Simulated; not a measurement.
# GaP (oS8 Cmcm): the structure under pressure, part 3 of 3

Aim: for GaP (oS8 Cmcm), follow the structure under pressure.

DFT PBE, scalar-relativistic, plane waves, PAW. Earlier steps stand in the parts before.

### Step 4. Cell and atoms relaxed at 12 GPa

It takes the final geometry of step 3.

input.yaml

```yaml
crystal:
  lattice:
    - [2.4424313756, -2.5042059786, 0.0]
    - [2.4424313756, 2.5042059786, 0.0]
    - [0.0, 0.0, 4.7917069871]
  atoms:
    - { symbol: Ga, position: [0.3076413166, 0.6923586834, 0.25] }
    - { symbol: Ga, position: [0.6923586834, 0.3076413166, 0.75] }
    - { symbol: P, position: [0.8013432967, 0.1986567033, 0.25] }
    - { symbol: P, position: [0.1986567033, 0.8013432967, 0.75] }
scf:
  occupations: { method: gaussian, width: 0.1 }
output:
  forces: true
  stress: true
  eigenvalues: true
hamiltonian:
  xc: pbe
basis:
  ecutwfc: 500
kpoints:
  mp_grid: { grid: [14, 14, 12] }
relax:
  f_tol: 0.005
  max_steps: 60
  cell: { stress_tol: 0.05, p_target: 12 }
```

Started as:

```bash
$ dft run input.yaml --threads 4 --pin off --max-ram 10240MiB --backend cpu --events-out ev --progress --plain --runs-dir out
```

Output:

```text
Warning: RAYON_NUM_THREADS=4 ignored (pool sized by the plan → 4); use --threads N
Engine: dft, x86_64-unknown-linux-gnu
Pseudopotentials: kind: paw
Pseudopotential: Ga, paw, valence charge 13, recommended cutoff 420 eV (normal), Ga.paw
Pseudopotential: P, paw, valence charge 5, recommended cutoff 420 eV (normal), P.paw
Functional definition: PBE
  parameter kappa = 0.804
  parameter beta = 0.06672455060314922
  exchange = pbe_x(kappa = kappa, mu = beta*pi^2/3)
  correlation = pbe_c(beta = beta)
Crystal: 4 atoms, lattice volume = 58.616 Å³
Basis set: ecut = 500 eV, 1497 PW (Γ), exchange–correlation on 54×54×72 points (8 copies of the dense FFT grid, shifted against one another)
Bands: 22, of which v1, the nominal top of the filled ones, is band 18 counted from 1 (17 counted from 0)
Symmetry: 8 space group operations
Space group: Cmcm (ITA 63), of the structure as read, at distance tolerance 3.9e-5 Å
k-points: 399 of 2352
Non-local potential: Ga, projectors of the file, l = 0: 2, l = 1: 2, l = 2: 3, l = 3: 1
Non-local potential: P, projectors of the file, l = 0: 2, l = 1: 2, l = 2: 2
PAW form: soft (Blöchl's): semilocal exchange-correlation on the pseudo side does not see the compensation charge
PAW one-centre angular grid: Ga, 590 points (default); XC on 64 Gauss nodes
PAW one-centre angular grid: P, 110 points (default); XC on 64 Gauss nodes
Initial density: superposition of atomic densities (neutral atoms: chi_scale 0, normalization atom), corrected by the library's trained network
Initial wavefunctions: pseudopotential atomic-orbital guess
Functional: x = pbe(κ = 0.804, μ = 0.2195149727645171), c = pbe(β = 0.06672455060314922)
SCF iter   1: F=—  HF=-9076.964720 eV  |F-HF|=—  |Δ(HF+E_count)|=         —  Δρ=2.59e-3  dr2=2.86e-3  ethr=1.77e-3  ⟨swp⟩=6.0  Hψ=41940  notcnv=0
preconditioner: auto → Kerker (q_TF=auto, 2.515 Å⁻¹)  [metal: Δε(μ)=0.008 eV  Ē_g=14.062 eV  σ=0.100 eV  W_gap=0.05  n_scr=16 (ndim 8)  ℏωp=29.1 eV  f_vac=0.000  D(μ)=1.49/eV (n_scr^D=6)]
SCF iter   2: F=—  HF=-9076.962934 eV  |F-HF|=—  |Δ(HF+E_count)|=   1.79e-3  Δρ=1.67e-3  dr2=1.14e-3  ethr=7.93e-6  ⟨swp⟩=2.6  Hψ=17890  notcnv=0
SCF iter   3: F=—  HF=-9076.962864 eV  |F-HF|=—  |Δ(HF+E_count)|=   7.05e-5  Δρ=6.68e-4  dr2=9.95e-5  ethr=3.15e-6  ⟨swp⟩=2.0  Hψ=15971  notcnv=0
SCF iter   4: F=—  HF=-9076.962792 eV  |F-HF|=—  |Δ(HF+E_count)|=   7.20e-5  Δρ=2.28e-4  dr2=1.50e-5  ethr=2.76e-7  ⟨swp⟩=2.4  Hψ=15143  notcnv=0
SCF iter   5: F=—  HF=-9076.962800 eV  |F-HF|=—  |Δ(HF+E_count)|=   7.74e-6  Δρ=1.55e-4  dr2=6.39e-6  ethr=4.17e-8  ⟨swp⟩=1.8  Hψ=12983  notcnv=0
SCF iter   6: F=-9076.962800 eV  HF=-9076.962800 eV  |F-HF|=8.08e-8  |Δ(HF+E_count)|=   6.14e-7  Δρ=1.36e-5  dr2=7.27e-8  ethr=2.78e-10  ⟨swp⟩=5.0  Hψ=47732  notcnv=0
SCF 1 converged in 6 iterations: F = -9076.962800 eV  dr2 = 7.27e-8
relax step   1: F+E_penalty+E_count = -9076.96280031 eV  Δ(F+E_penalty+E_count) = +0.000e0 eV  max|allowed force component| = 4.827e-3 eV/Å  Δτ_max = 0.0000 Å  P = +17.987 GPa  Ω = 58.616 Å³  (6 SCF iters, dr2 threshold 1.00e-7 eV, accepted)
Crystal: 4 atoms, lattice volume = 60.963 Å³
Basis set: ecut = 500 eV, 1533 PW (Γ), exchange–correlation on 54×54×72 points (8 copies of the dense FFT grid, shifted against one another)
Initial density: handed on by an earlier stage of this run
Initial wavefunctions: those handed on with the density
iter 1 solved again at ethr=8.73e-6 eV; its pass at ethr=3.10e-3 eV (dr2=3.14e-3 eV) is discarded
SCF iter   1: F=—  HF=-9077.184990 eV  |F-HF|=—  |Δ(HF+E_count)|=         —  Δρ=3.06e-3  dr2=3.24e-3  ethr=8.73e-6  ⟨swp⟩=2.5  Hψ=56895  notcnv=0
preconditioner: auto → Kerker (q_TF=auto, 2.499 Å⁻¹)  [metal: Δε(μ)=0.003 eV  Ē_g=13.944 eV  σ=0.100 eV  W_gap=0.02  n_scr=16 (ndim 8)  ℏωp=28.5 eV  f_vac=0.000  D(μ)=1.62/eV (n_scr^D=6)]
SCF iter   2: F=—  HF=-9077.184612 eV  |F-HF|=—  |Δ(HF+E_count)|=   3.78e-4  Δρ=1.74e-3  dr2=1.09e-3  ethr=8.73e-6  ⟨swp⟩=1.0  Hψ=8778  notcnv=0
SCF iter   3: F=—  HF=-9077.184591 eV  |F-HF|=—  |Δ(HF+E_count)|=   2.03e-5  Δρ=2.86e-4  dr2=3.33e-5  ethr=3.02e-6  ⟨swp⟩=3.0  Hψ=16206  notcnv=0
SCF iter   4: F=—  HF=-9077.184584 eV  |F-HF|=—  |Δ(HF+E_count)|=   7.67e-6  Δρ=1.52e-4  dr2=1.12e-5  ethr=9.26e-8  ⟨swp⟩=2.0  Hψ=15513  notcnv=0
SCF iter   5: F=—  HF=-9077.184583 eV  |F-HF|=—  |Δ(HF+E_count)|=   3.46e-7  Δρ=5.55e-5  dr2=1.71e-6  ethr=3.10e-8  ⟨swp⟩=2.3  Hψ=15102  notcnv=0
SCF iter   6: F=-9077.184584 eV  HF=-9077.184584 eV  |F-HF|=4.12e-9  |Δ(HF+E_count)|=   4.29e-7  Δρ=1.51e-5  dr2=1.48e-7  ethr=1.11e-9  ⟨swp⟩=6.7  Hψ=42689  notcnv=0
SCF 2 converged in 6 iterations: F = -9077.184584 eV  dr2 = 1.48e-7
relax step   2: F+E_penalty+E_count = -9077.18458379 eV  Δ(F+E_penalty+E_count) = -2.218e-1 eV  max|allowed force component| = 2.579e-2 eV/Å  Δτ_max = 0.0257 Å  P = +12.342 GPa  Ω = 60.963 Å³  energy of the carried Pulay correction = -3.206e-4 eV  (6 SCF iters, dr2 threshold 4.00e-7 eV, accepted)
Crystal: 4 atoms, lattice volume = 61.212 Å³
Basis set: ecut = 500 eV, 1553 PW (Γ), exchange–correlation on 54×54×72 points (8 copies of the dense FFT grid, shifted against one another)
iter 1 solved again at ethr=8.67e-7 eV; its pass at ethr=3.10e-3 eV (dr2=3.12e-4 eV) is discarded
SCF iter   1: F=—  HF=-9077.204678 eV  |F-HF|=—  |Δ(HF+E_count)|=         —  Δρ=1.33e-3  dr2=3.21e-4  ethr=8.67e-7  ⟨swp⟩=2.5  Hψ=50463  notcnv=0
preconditioner: auto → Kerker (q_TF=auto, 2.497 Å⁻¹)  [metal: Δε(μ)=0.000 eV  Ē_g=13.917 eV  σ=0.100 eV  W_gap=0.00  n_scr=16 (ndim 8)  ℏωp=28.5 eV  f_vac=0.000  D(μ)=1.66/eV (n_scr^D=14)]
SCF iter   2: F=—  HF=-9077.204665 eV  |F-HF|=—  |Δ(HF+E_count)|=   1.27e-5  Δρ=7.31e-4  dr2=1.09e-4  ethr=8.67e-7  ⟨swp⟩=1.0  Hψ=8778  notcnv=0
SCF iter   3: F=—  HF=-9077.204672 eV  |F-HF|=—  |Δ(HF+E_count)|=   6.77e-6  Δρ=8.53e-5  dr2=3.49e-6  ethr=3.04e-7  ⟨swp⟩=2.2  Hψ=16082  notcnv=0
SCF iter   4: F=—  HF=-9077.204672 eV  |F-HF|=—  |Δ(HF+E_count)|=   1.15e-7  Δρ=4.13e-5  dr2=6.11e-7  ethr=1.11e-9  ⟨swp⟩=7.7  Hψ=49852  notcnv=0
SCF iter   5: F=-9077.204671 eV  HF=-9077.204671 eV  |F-HF|=3.72e-8  |Δ(HF+E_count)|=   1.01e-6  Δρ=8.55e-6  dr2=2.02e-8  ethr=1.11e-9  ⟨swp⟩=6.0  Hψ=44383  notcnv=0
SCF 3 converged in 5 iterations: F = -9077.204671 eV  dr2 = 2.02e-8
relax step   3: F+E_penalty+E_count = -9077.20467140 eV  Δ(F+E_penalty+E_count) = -2.009e-2 eV  max|allowed force component| = 3.029e-2 eV/Å  Δτ_max = 0.0121 Å  P = +11.901 GPa  Ω = 61.212 Å³  energy of the carried Pulay correction = -3.540e-4 eV  (5 SCF iters, dr2 threshold 4.00e-7 eV, accepted)
Crystal: 4 atoms, lattice volume = 61.319 Å³
Basis set: ecut = 500 eV, 1541 PW (Γ), exchange–correlation on 54×54×72 points (8 copies of the dense FFT grid, shifted against one another)
iter 1 solved again at ethr=2.00e-5 eV; its pass at ethr=3.10e-3 eV (dr2=7.18e-3 eV) is discarded
SCF iter   1: F=—  HF=-9077.217856 eV  |F-HF|=—  |Δ(HF+E_count)|=         —  Δρ=6.53e-3  dr2=7.21e-3  ethr=2.00e-5  ⟨swp⟩=2.6  Hψ=55037  notcnv=0
preconditioner: auto → Kerker (q_TF=auto, 2.497 Å⁻¹)  [metal: Δε(μ)=0.002 eV  Ē_g=13.929 eV  σ=0.100 eV  W_gap=0.01  n_scr=16 (ndim 8)  ℏωp=28.5 eV  f_vac=0.000  D(μ)=1.76/eV (n_scr^D=14)]
SCF iter   2: F=—  HF=-9077.217435 eV  |F-HF|=—  |Δ(HF+E_count)|=   4.21e-4  Δρ=3.49e-3  dr2=2.26e-3  ethr=2.00e-5  ⟨swp⟩=1.0  Hψ=8791  notcnv=0
SCF iter   3: F=—  HF=-9077.217636 eV  |F-HF|=—  |Δ(HF+E_count)|=   2.00e-4  Δρ=3.69e-4  dr2=6.69e-5  ethr=6.26e-6  ⟨swp⟩=2.5  Hψ=15261  notcnv=0
SCF iter   4: F=—  HF=-9077.217640 eV  |F-HF|=—  |Δ(HF+E_count)|=   4.18e-6  Δρ=1.18e-4  dr2=4.85e-6  ethr=1.86e-7  ⟨swp⟩=2.0  Hψ=15695  notcnv=0
SCF iter   5: F=—  HF=-9077.217632 eV  |F-HF|=—  |Δ(HF+E_count)|=   7.63e-6  Δρ=3.11e-5  dr2=4.78e-7  ethr=1.35e-8  ⟨swp⟩=2.0  Hψ=15996  notcnv=0
SCF iter   6: F=-9077.217633 eV  HF=-9077.217633 eV  |F-HF|=1.75e-8  |Δ(HF+E_count)|=   6.03e-7  Δρ=9.46e-6  dr2=5.43e-8  ethr=1.11e-9  ⟨swp⟩=6.7  Hψ=43520  notcnv=0
SCF 4 converged in 6 iterations: F = -9077.217633 eV  dr2 = 5.43e-8
relax step   4: F+E_penalty+E_count = -9077.21763281 eV  Δ(F+E_penalty+E_count) = -1.296e-2 eV  max|allowed force component| = 1.387e-2 eV/Å  Δτ_max = 0.0615 Å  P = +12.148 GPa  Ω = 61.319 Å³  energy of the carried Pulay correction = -3.682e-4 eV  (6 SCF iters, dr2 threshold 4.00e-7 eV, accepted)
Crystal: 4 atoms, lattice volume = 62.067 Å³
Basis set: ecut = 500 eV, 1559 PW (Γ), exchange–correlation on 54×54×72 points (8 copies of the dense FFT grid, shifted against one another)
iter 1 solved again at ethr=1.92e-4 eV; its pass at ethr=3.10e-3 eV (dr2=6.92e-2 eV) is discarded
SCF iter   1: F=—  HF=-9077.281863 eV  |F-HF|=—  |Δ(HF+E_count)|=         —  Δρ=1.99e-2  dr2=6.98e-2  ethr=1.92e-4  ⟨swp⟩=1.8  Hψ=59723  notcnv=0
preconditioner: auto → Kerker (q_TF=auto, 2.492 Å⁻¹)  [metal: Δε(μ)=0.004 eV  Ē_g=13.969 eV  σ=0.100 eV  W_gap=0.02  n_scr=14 (ndim 8)  ℏωp=28.3 eV  f_vac=0.000  D(μ)=1.93/eV (n_scr^D=14)]
SCF iter   2: F=—  HF=-9077.278697 eV  |F-HF|=—  |Δ(HF+E_count)|=   3.17e-3  Δρ=1.07e-2  dr2=2.27e-2  ethr=1.92e-4  ⟨swp⟩=2.0  Hψ=10351  notcnv=0
SCF iter   3: F=—  HF=-9077.281766 eV  |F-HF|=—  |Δ(HF+E_count)|=   3.07e-3  Δρ=1.42e-3  dr2=1.08e-3  ethr=6.31e-5  ⟨swp⟩=2.1  Hψ=17255  notcnv=0
SCF iter   4: F=—  HF=-9077.281083 eV  |F-HF|=—  |Δ(HF+E_count)|=   6.83e-4  Δρ=9.86e-4  dr2=4.20e-4  ethr=2.99e-6  ⟨swp⟩=2.5  Hψ=17231  notcnv=0
SCF iter   5: F=—  HF=-9077.280987 eV  |F-HF|=—  |Δ(HF+E_count)|=   9.65e-5  Δρ=1.64e-4  dr2=9.33e-6  ethr=1.17e-6  ⟨swp⟩=2.1  Hψ=15454  notcnv=0
SCF iter   6: F=—  HF=-9077.280980 eV  |F-HF|=—  |Δ(HF+E_count)|=   6.56e-6  Δρ=5.09e-5  dr2=9.68e-7  ethr=2.59e-8  ⟨swp⟩=2.1  Hψ=11358  notcnv=0
SCF iter   7: F=-9077.280980 eV  HF=-9077.280980 eV  |F-HF|=1.54e-9  |Δ(HF+E_count)|=   1.24e-7  Δρ=8.61e-6  dr2=4.56e-8  ethr=1.11e-9  ⟨swp⟩=7.1  Hψ=48691  notcnv=0
SCF 5 converged in 7 iterations: F = -9077.280980 eV  dr2 = 4.56e-8
relax step   5: F+E_penalty+E_count = -9077.28098015 eV  Δ(F+E_penalty+E_count) = -6.335e-2 eV  max|allowed force component| = 9.868e-2 eV/Å  Δτ_max = 0.1950 Å  P = +11.203 GPa  Ω = 62.067 Å³  energy of the carried Pulay correction = -4.677e-4 eV  (7 SCF iters, dr2 threshold 4.00e-7 eV, accepted)
Crystal: 4 atoms, lattice volume = 61.636 Å³
Basis set: ecut = 500 eV, 1539 PW (Γ), exchange–correlation on 54×54×72 points (8 copies of the dense FFT grid, shifted against one another)
iter 1 solved again at ethr=5.04e-6 eV; its pass at ethr=3.10e-3 eV (dr2=1.81e-3 eV) is discarded
SCF iter   1: F=—  HF=-9077.255267 eV  |F-HF|=—  |Δ(HF+E_count)|=         —  Δρ=1.64e-3  dr2=1.81e-3  ethr=5.04e-6  ⟨swp⟩=2.1  Hψ=55438  notcnv=0
preconditioner: auto → Kerker (q_TF=auto, 2.494 Å⁻¹)  [metal: Δε(μ)=0.008 eV  Ē_g=13.931 eV  σ=0.100 eV  W_gap=0.04  n_scr=14 (ndim 8)  ℏωp=28.4 eV  f_vac=0.000  D(μ)=1.88/eV (n_scr^D=14)]
SCF iter   2: F=—  HF=-9077.254972 eV  |F-HF|=—  |Δ(HF+E_count)|=   2.96e-4  Δρ=1.03e-3  dr2=7.50e-4  ethr=5.03e-6  ⟨swp⟩=1.0  Hψ=8778  notcnv=0
SCF iter   3: F=—  HF=-9077.254793 eV  |F-HF|=—  |Δ(HF+E_count)|=   1.79e-4  Δρ=1.35e-4  dr2=5.85e-6  ethr=2.08e-6  ⟨swp⟩=2.0  Hψ=11977  notcnv=0
SCF iter   4: F=—  HF=-9077.254790 eV  |F-HF|=—  |Δ(HF+E_count)|=   3.01e-6  Δρ=7.92e-5  dr2=2.53e-6  ethr=1.11e-9  ⟨swp⟩=9.0  Hψ=55087  notcnv=0
SCF iter   5: F=—  HF=-9077.254789 eV  |F-HF|=—  |Δ(HF+E_count)|=   3.04e-7  Δρ=2.83e-5  dr2=4.32e-7  ethr=7.02e-9  ⟨swp⟩=2.5  Hψ=15428  notcnv=0
SCF iter   6: F=-9077.254789 eV  HF=-9077.254789 eV  |F-HF|=3.09e-8  |Δ(HF+E_count)|=   6.03e-8  Δρ=8.67e-6  dr2=7.02e-8  ethr=1.11e-9  ⟨swp⟩=4.1  Hψ=32097  notcnv=0
SCF 6 converged in 6 iterations: F = -9077.254789 eV  dr2 = 7.02e-8
relax step   6: F+E_penalty+E_count = -9077.25478934 eV  Δ(F+E_penalty+E_count) = +2.619e-2 eV  max|allowed force component| = 1.400e-2 eV/Å  Δτ_max = 0.0218 Å  P = +12.108 GPa  Ω = 61.636 Å³  energy of the carried Pulay correction = -4.111e-4 eV  (6 SCF iters, dr2 threshold 4.00e-7 eV, accepted)
Crystal: 4 atoms, lattice volume = 61.685 Å³
iter 1 solved again at ethr=1.80e-7 eV; its pass at ethr=3.10e-3 eV (dr2=6.49e-5 eV) is discarded
SCF iter   1: F=—  HF=-9077.258687 eV  |F-HF|=—  |Δ(HF+E_count)|=         —  Δρ=5.36e-4  dr2=7.51e-5  ethr=1.80e-7  ⟨swp⟩=3.6  Hψ=55119  notcnv=0
preconditioner: auto → Kerker (q_TF=auto, 2.494 Å⁻¹)  [metal: Δε(μ)=0.002 eV  Ē_g=13.930 eV  σ=0.100 eV  W_gap=0.01  n_scr=14 (ndim 8)  ℏωp=28.4 eV  f_vac=0.000  D(μ)=1.88/eV (n_scr^D=14)]
SCF iter   2: F=—  HF=-9077.258676 eV  |F-HF|=—  |Δ(HF+E_count)|=   1.15e-5  Δρ=3.06e-4  dr2=2.89e-5  ethr=1.80e-7  ⟨swp⟩=1.0  Hψ=8782  notcnv=0
SCF iter   3: F=—  HF=-9077.258674 eV  |F-HF|=—  |Δ(HF+E_count)|=   2.27e-6  Δρ=3.63e-5  dr2=5.03e-7  ethr=8.04e-8  ⟨swp⟩=2.3  Hψ=14921  notcnv=0
SCF iter   4: F=-9077.258673 eV  HF=-9077.258674 eV  |F-HF|=3.38e-7  |Δ(HF+E_count)|=   8.07e-8  Δρ=1.84e-5  dr2=1.30e-7  ethr=1.11e-9  ⟨swp⟩=7.0  Hψ=48457  notcnv=0
SCF 7 converged in 4 iterations: F = -9077.258673 eV  dr2 = 1.30e-7
relax step   7: F+E_penalty+E_count = -9077.25867329 eV  Δ(F+E_penalty+E_count) = -3.884e-3 eV  max|allowed force component| = 7.697e-4 eV/Å  Δτ_max = 0.0060 Å  P = +12.000 GPa  Ω = 61.685 Å³  energy of the carried Pulay correction = -4.175e-4 eV  (4 SCF iters, dr2 threshold 4.00e-7 eV, accepted)
Basis set: ecut = 500 eV, 1539 PW (Γ), exchange–correlation on 54×54×80 points (8 copies of the dense FFT grid, shifted against one another)
Initial wavefunctions: pseudopotential atomic-orbital guess (no wavefunctions were taken with the density)
iter 1 solved again at ethr=7.20e-7 eV; its pass at ethr=3.10e-3 eV (dr2=2.59e-4 eV) is discarded
SCF iter   1: F=—  HF=-9077.259048 eV  |F-HF|=—  |Δ(HF+E_count)|=         —  Δρ=2.05e-4  dr2=7.96e-7  ethr=7.20e-7  ⟨swp⟩=2.5  Hψ=62307  notcnv=0
preconditioner: auto → Kerker (q_TF=auto, 2.494 Å⁻¹)  [metal: Δε(μ)=0.004 eV  Ē_g=13.930 eV  σ=0.100 eV  W_gap=0.02  n_scr=14 (ndim 8)  ℏωp=28.4 eV  f_vac=0.000  D(μ)=1.88/eV (n_scr^D=14)]
SCF iter   2: F=—  HF=-9077.259151 eV  |F-HF|=—  |Δ(HF+E_count)|=   1.03e-4  Δρ=1.14e-4  dr2=8.67e-7  ethr=2.21e-9  ⟨swp⟩=2.0  Hψ=16018  notcnv=0
SCF iter   3: F=—  HF=-9077.259180 eV  |F-HF|=—  |Δ(HF+E_count)|=   2.90e-5  Δρ=4.89e-5  dr2=1.42e-7  ethr=2.21e-9  ⟨swp⟩=2.0  Hψ=12686  notcnv=0
SCF iter   4: F=—  HF=-9077.259187 eV  |F-HF|=—  |Δ(HF+E_count)|=   6.70e-6  Δρ=4.39e-6  dr2=2.00e-9  ethr=3.95e-10  ⟨swp⟩=2.5  Hψ=16200  notcnv=0
SCF iter   5: F=—  HF=-9077.259187 eV  |F-HF|=—  |Δ(HF+E_count)|=   5.49e-8  Δρ=6.74e-7  dr2=1.69e-10  ethr=5.55e-12  ⟨swp⟩=2.0  Hψ=15900  notcnv=0
SCF iter   6: F=-9077.259187 eV  HF=-9077.259187 eV  |F-HF|=1.82e-12  |Δ(HF+E_count)|=  6.33e-10  Δρ=1.18e-7  dr2=1.05e-11  ethr=1.00e-12  ⟨swp⟩=6.1  Hψ=39846  notcnv=0
SCF 8 converged in 6 iterations: F = -9077.259187 eV  dr2 = 1.05e-11
relax step   8: F+E_penalty+E_count = -9077.25918656 eV  Δ(F+E_penalty+E_count) = -5.133e-4 eV  max|allowed force component| = 7.067e-4 eV/Å  Δτ_max = 0.0000 Å  P = +12.006 GPa  Ω = 61.685 Å³  stress off target by 1.60e-2 GPa  SCF on the basis re-selected at this cell (its energy is not comparable with the rows above)  (6 SCF iters)
basis re-selected at this cell: Δ(F+E_penalty+E_count) = -5.133e-4 eV, ΔP = +0.007 GPa vs the last step (what re-selecting the basis moved, of the pressure what is left beyond the Pulay correction that the steps carried, after the strain that the cell walked since its last selection, with what the two solves' SCF thresholds leave and, on support functions, any second-order correction that the steps lacked; it is no measure of the basis error at this ecutwfc). The dense FFT grid was sized anew with the basis: this SCF ran on 27×27×40 points, the steps before it on 27×27×36, so part of this shift can come from that change (see relax.cell in the input reference). This SCF's stress stands 1.60e-2 GPa from its target on what of the cell is left free (relax.cell.stress_tol is 5.00e-2 GPa) and its largest allowed force component is 7.07e-4 eV/Å (relax.f_tol is 5.00e-3 eV/Å): within both
SCF converged after 6 iterations
Free energy (F): -9077.259187 eV
Harris-Foulkes:  -9077.259187 eV  (|F-HF|=1.82e-12)
Internal energy: -9077.249786 eV  (E = F + TS)
E sigma→0 (E₀):  -9077.254486 eV
Entropy (-TS):   -0.009401 eV (-2.350 meV/atom)
Fermi energy:    10.918284 eV
--- Per-component energies (eV) ---
  E_band       = 8.017851
  E_kinetic    = 377.391004
  E_local      = -3811.625168  (includes V_loc(G=0)·N_el)
  E_nonlocal   = 918.927660
  E_hartree    = 1801.637690
  E_xc         = -264.012741
  E_vxc        = -241.481114  (∫ρ·V_xc dr)
  E_paw        = -5116.974548  (= ΣΔE_a)
  E_vpaw       = -838.469800  (= ΣTr[D̂ρ^β])
  E_aug_tail   = -0.000085  (compensation charges beyond the density's cutoff)
  E_ewald      = -2982.593598
  E_smearing   = -0.009401  (= −TS)
  E_closure    = 0.000000  (closes the sum)
  Σ components = -9077.259187   (vs F -9077.259187, Δ=0.00e0)
--- Forces (eV/Å), atoms counted from 1 ---
  atom   1  Ga     0.00000000    -0.00025732    -0.00000000
  atom   2  Ga    -0.00000000     0.00025732     0.00000000
  atom   3  P      0.00000000    -0.00070668    -0.00000000
  atom   4  P     -0.00000000     0.00070668     0.00000000
  max |Σ_I F_I| component: 5.42e-20 eV/Å
--- Stress (GPa, compression-positive) ---
       12.015959      -0.000000      -0.000000
       -0.000000      12.008477      -0.000000
       -0.000000      -0.000000      11.994168
  P = ⅓ Tr σ = 12.0062 GPa (120.062 kbar)
--- Band table (eV; the first three rows and the last of 399) ---
  k-point 0: bands = ["-4.2217", "-3.9360", "-3.9149", "-3.9142", "-3.8850", "-3.8843", "-3.8842", "-3.8760", "-3.7909", "-3.7908", "-3.2432", "1.3010", "4.2962", "7.8548", "7.8554", "7.8963", "10.8757", "10.8762", "10.8871", "13.5050", "13.9465", "17.8778"]
  k-point 1: bands = ["-4.2157", "-3.9351", "-3.9168", "-3.9142", "-3.8859", "-3.8829", "-3.8828", "-3.8767", "-3.7926", "-3.7926", "-3.2046", "1.0629", "4.5721", "7.8913", "7.8919", "7.9677", "10.6413", "10.7936", "10.7942", "13.8098", "13.9829", "17.7004"]
  k-point 2: bands = ["-4.1980", "-3.9325", "-3.9261", "-3.9123", "-3.8884", "-3.8787", "-3.8787", "-3.8785", "-3.7978", "-3.7978", "-3.0873", "0.5237", "5.2101", "7.9999", "8.0005", "8.1970", "10.1065", "10.5660", "10.5666", "14.0921", "14.4929", "17.2691"]
  k-point 398: bands = ["-4.1362", "-4.1362", "-3.9214", "-3.9214", "-3.8694", "-3.8694", "-3.8694", "-3.8694", "-3.7911", "-3.7911", "1.5993", "1.5993", "4.8096", "4.8096", "5.6409", "5.6409", "5.6409", "5.6409", "13.8543", "13.8543", "15.7634", "15.7634"]
--- Relaxed structure (7 steps of the walk, 7 accepted, 1 SCFs on fresh bases) ---
  F+E_penalty+E_count = -9077.25918656 eV   max|allowed force component| = 7.067e-4 eV/Å   (the final SCF, on the basis selected at the relaxed cell)
  cell:  # Å, volume = 61.6853 Å³
    - [2.488424212181069, -2.488524872297729, 5.701362490727879e-34]
    - [2.488424212181069, 2.488524872297729, -6.382684052199166e-33]
    - [-5.7017008132421706e-33, -6.651984282115865e-33, 4.980638034927667]
  atoms:
    - { symbol: Ga, position: [0.24965337853929465, 0.7503466214607053, 0.25] }
    - { symbol: Ga, position: [0.7503466214607053, 0.24965337853929465, 0.75] }
    - { symbol: P, position: [0.7496868761052095, 0.25031312389479055, 0.25] }
    - { symbol: P, position: [0.25031312389479055, 0.7496868761052095, 0.75] }
```

Wall time 54 s (4 threads of Intel Xeon Platinum 8488C (Sapphire Rapids), shared host); peak memory 0.86 GiB.

Relaxation path:

| step | energy from step 1 (eV/cell) | largest force component (eV/Å) | pressure (GPa) | volume (Å³) |
| --- | --- | --- | --- | --- |
| 1 | 0.0000 | 0.0048 | 17.99 | 58.62 |
| 2 | -0.2218 | 0.0258 | 12.34 | 60.96 |
| 3 | -0.2419 | 0.0303 | 11.90 | 61.21 |
| 4 | -0.2548 | 0.0139 | 12.15 | 61.32 |
| 5 | -0.3182 | 0.0987 | 11.20 | 62.07 |
| 6 | -0.2920 | 0.0140 | 12.11 | 61.64 |
| 7 | -0.2959 | 0.0008 | 12.00 | 61.69 |
| 8 | -0.2964 | 0.0007 | 12.01 | 61.69 |

Step 1 is the start. Step 8 repeats the geometry before it on a plane-wave basis chosen anew for that cell, so its energy need not be comparable with the rows above.

Lengths and angles in the start's conventional setting:

«Before» is this run's own start.

|  | before | after | change |
| --- | --- | --- | --- |
| a (Å) | 4.885 | 4.977 | +1.9 % |
| b (Å) | 5.008 | 4.977 | -0.6 % |
| c (Å) | 4.792 | 4.981 | +3.9 % |
| volume (Å³/atom) | 14.65 | 15.42 | +5.2 % |
| shortest distance (Å) | 2.443 | 2.488 | +1.9 % |
| space group (0.01 Å) | Cmcm | Fm-3m | changed |

Forces and stress were held to the start's 8 operations: a distortion of lower symmetry was not tested.

### Step 5. Results

The summary covers parts 1 to 3.

```
step  volume (Å³/atom)  pressure (GPa)  energy above the lowest (meV/atom)  gap on the mesh (eV)  time
   2             14.07            24.0                               149.4                  0.00  63 s
   3             14.65            18.0                                73.8                  0.00  56 s
   4             15.42            12.0                                 0.0                  0.00  54 s
```

From 12 to 24 GPa the volume falls by 8.7 %; both ends are metals on the mesh. The space group found goes Fm-3m → Cmcm.
